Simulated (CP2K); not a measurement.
**GFN2-xTB run of InH3O3 (In(OH)3)**

Aim: the energy change on altering one bond length of InH3O3 (In(OH)3) at GFN2-xTB, from 2 runs. 

The calculation is run with CP2K 2026.2.

4 further runs of the same task are left out: 4 set aside as unsound or not needed.

**1. The structure to begin with**

InH3O3 has 7 atoms, charge 0, and is taken as a singlet. SMILES: `[OH][In]([OH])[OH]`. The shape comes from GFN2-xTB, which is rough for such elements, and wasn't checked as a minimum.

Bond lengths: In1–O2 1.931 Å, In1–O4 1.932 Å, In1–O6 1.932 Å, O2–H3 0.957 Å, O4–H5 0.957 Å, O6–H7 0.957 Å. Angles: O2–In1–O4 120.0°, O2–In1–O6 120.0°, O4–In1–O6 120.0°, In1–O2–H3 109.8°, In1–O4–H5 109.8°, In1–O6–H7 109.8°.

**2. A single-point energy at GFN2-xTB**

File calc.inp:

```
&GLOBAL
   PROJECT calc
   RUN_TYPE ENERGY
   PRINT_LEVEL MEDIUM
&END GLOBAL

&FORCE_EVAL
   METHOD QS
   &DFT
      &QS
         METHOD XTB
         EPS_DEFAULT 1.0E-10
         &XTB
            GFN_TYPE TBLITE
            &TBLITE
               METHOD GFN2
            &END TBLITE
            CHECK_ATOMIC_CHARGES F
         &END XTB
      &END QS
      &POISSON
         PERIODIC NONE
         POISSON_SOLVER ANALYTIC
      &END POISSON
      &SCF
         SCF_GUESS ATOMIC
         EPS_SCF 1.0E-07
         MAX_SCF 150
         ADDED_MOS 4
         &DIAGONALIZATION
            ALGORITHM STANDARD
         &END DIAGONALIZATION
         &MIXING
            METHOD DIRECT_P_MIXING
            ALPHA 0.4
         &END MIXING
         &SMEAR ON
            METHOD FERMI_DIRAC
            ELECTRONIC_TEMPERATURE [K] 300
         &END SMEAR
      &END SCF
      &PRINT
         &MOMENTS
            PERIODIC F
            REFERENCE COM
            MAX_MOMENT 1
         &END MOMENTS
         &MO ON
            ENERGIES T
            OCCUPATION_NUMBERS T
            NDIGITS 6
            &EACH
               QS_SCF 0
            &END EACH
            ADD_LAST NUMERIC
         &END MO
         &HIRSHFELD OFF
         &END HIRSHFELD
      &END PRINT
   &END DFT
   &SUBSYS
      &CELL
         ABC 19.8 20 17.2
         PERIODIC NONE
      &END CELL
      &COORD
         UNIT bohr
         In    -0.0001134    -0.0006236     0.0016252
         O      3.4821794     0.6570578     0.8749621
         H      4.4533097    -0.8596931     0.7091953
         O     -2.4577589     2.6941825     0.1462459
         H     -1.6581024     4.2240481     0.6856304
         O     -1.0241182    -3.3511458    -1.0256866
         H     -2.7953774    -3.3638070    -1.3919912
      &END COORD
      &TOPOLOGY
         &CENTER_COORDINATES
         &END CENTER_COORDINATES
      &END TOPOLOGY
   &END SUBSYS
&END FORCE_EVAL
```

Launch:

```sh
OMP_NUM_THREADS=1 cp2k.psmp calc.inp > calc.out
```

What it wrote:

```text
CP2K| version string:                                       CP2K version 2026.2
[...]
 GLOBAL| Method name                                                        CP2K
[...]
 GLOBAL| Run type                                                         ENERGY
[...]
                             - Atoms:                                          7
[...]
                             - Spherical basis functions:                     24
[...]
 Number of electrons:                                                         24
[...]
  *** SCF run converged in    15 steps ***
[...]
  Fermi energy:                                                -0.36266025652895
[...]
 TB_DIPOLE| Moment [Debye]         -0.00036549      -0.00007208       0.00956571
 TB_DIPOLE| Derivative [a.u.]       0.00000000       0.00000000       0.00000000
[...]
 ENERGY| Total FORCE_EVAL ( QS ) energy [hartree]            -14.962897445452800
[...]
```

It took 0.22 s on 1 thread of Arm Neoverse V2, shared host.

**3. The distorted shape**

File job.inp:

```
&GLOBAL
  PROJECT job
  RUN_TYPE ENERGY
  PRINT_LEVEL MEDIUM
&END
&FORCE_EVAL
  METHOD QS
  &DFT
    CHARGE 0
    MULTIPLICITY 1
    &QS
      METHOD XTB
      EPS_DEFAULT 1.0E-10
      &XTB
        GFN_TYPE TBLITE
        &TBLITE
          METHOD GFN2
        &END
        CHECK_ATOMIC_CHARGES F
      &END
    &END
    &POISSON
      PERIODIC NONE
      POISSON_SOLVER ANALYTIC
    &END
    &SCF
      SCF_GUESS ATOMIC
      EPS_SCF 1.0E-07
      MAX_SCF 150
      ADDED_MOS 4
      &DIAGONALIZATION
        ALGORITHM STANDARD
      &END
      &MIXING
        METHOD DIRECT_P_MIXING
        ALPHA 0.4
      &END
      &SMEAR ON
        METHOD FERMI_DIRAC
        ELECTRONIC_TEMPERATURE [K] 300
      &END
    &END
    &PRINT
      &MOMENTS
        PERIODIC F
        REFERENCE COM
        MAX_MOMENT 1
      &END
      &MO ON
        ENERGIES T
        OCCUPATION_NUMBERS T
        NDIGITS 6
        &EACH
          QS_SCF 0
        &END
        ADD_LAST NUMERIC
      &END
      &HIRSHFELD OFF
      &END
    &END
  &END
  &SUBSYS
    &CELL
      ABC [angstrom] 19.9 20 17.2
      PERIODIC NONE
    &END
    &COORD
      UNIT bohr
      In    -0.0972377     0.1510704     0.0182037
      O      3.3850551     0.8087518     0.8915407
      H      4.4533097    -0.8596931     0.7091953
      O     -2.5548833     2.8458765     0.1628245
      H     -1.7552268     4.3757421     0.7022090
      O     -1.1212425    -3.1994518    -1.0091081
      H     -2.8925017    -3.2121130    -1.3754126
    &END
    &TOPOLOGY
      &CENTER_COORDINATES
      &END
    &END
  &END
&END
```

Launch:

```sh
OMP_NUM_THREADS=1 cp2k.psmp -i job.inp -o job.out
```

What it wrote:

```text
CP2K| version string:                                       CP2K version 2026.2
[...]
 GLOBAL| Method name                                                        CP2K
[...]
 GLOBAL| Run type                                                         ENERGY
[...]
                             - Atoms:                                          7
[...]
                             - Spherical basis functions:                     24
[...]
 Number of electrons:                                                         24
[...]
  *** SCF run converged in    16 steps ***
[...]
  Fermi energy:                                                -0.36134995043656
[...]
 TB_DIPOLE| Moment [Debye]          0.18147734      -0.08710531       0.02600353
 TB_DIPOLE| Derivative [a.u.]       0.00000000       0.00000000       0.00000000
[...]
 ENERGY| Total FORCE_EVAL ( QS ) energy [hartree]            -14.956824236590709
[...]
```

Wall time 0.22 s (1 thread of Arm Neoverse V2, shared host).

**4. Summary of results**

At GFN2-xTB:

| quantity | value |
| --- | --- |
| first shape: total energy | -14.96290 Eh |
| first shape: dipole moment (from atomic charges alone) | 0.01 D |
| first shape: HOMO energy | -12.90 eV |
| first shape: LUMO energy | -8.97 eV |
| first shape: HOMO–LUMO gap | 3.93 eV |
| distorted shape: total energy | -14.95682 Eh |
| distorted shape: dipole moment (from atomic charges alone) | 0.20 D |
| distorted shape: HOMO energy | -12.84 eV |
| distorted shape: LUMO energy | -8.94 eV |
| distorted shape: HOMO–LUMO gap | 3.91 eV |
| energy change with the O2–H3 bond stretched from 0.957 to 1.053 Å | 0.165 eV |

In words: With the O2–H3 bond stretched from 0.957 to 1.053 Å the energy rises by 0.17 eV (3.8 kcal/mol). The dipole (distorted shape) comes from point charges on the atoms alone, without atomic dipoles, so it is partial.
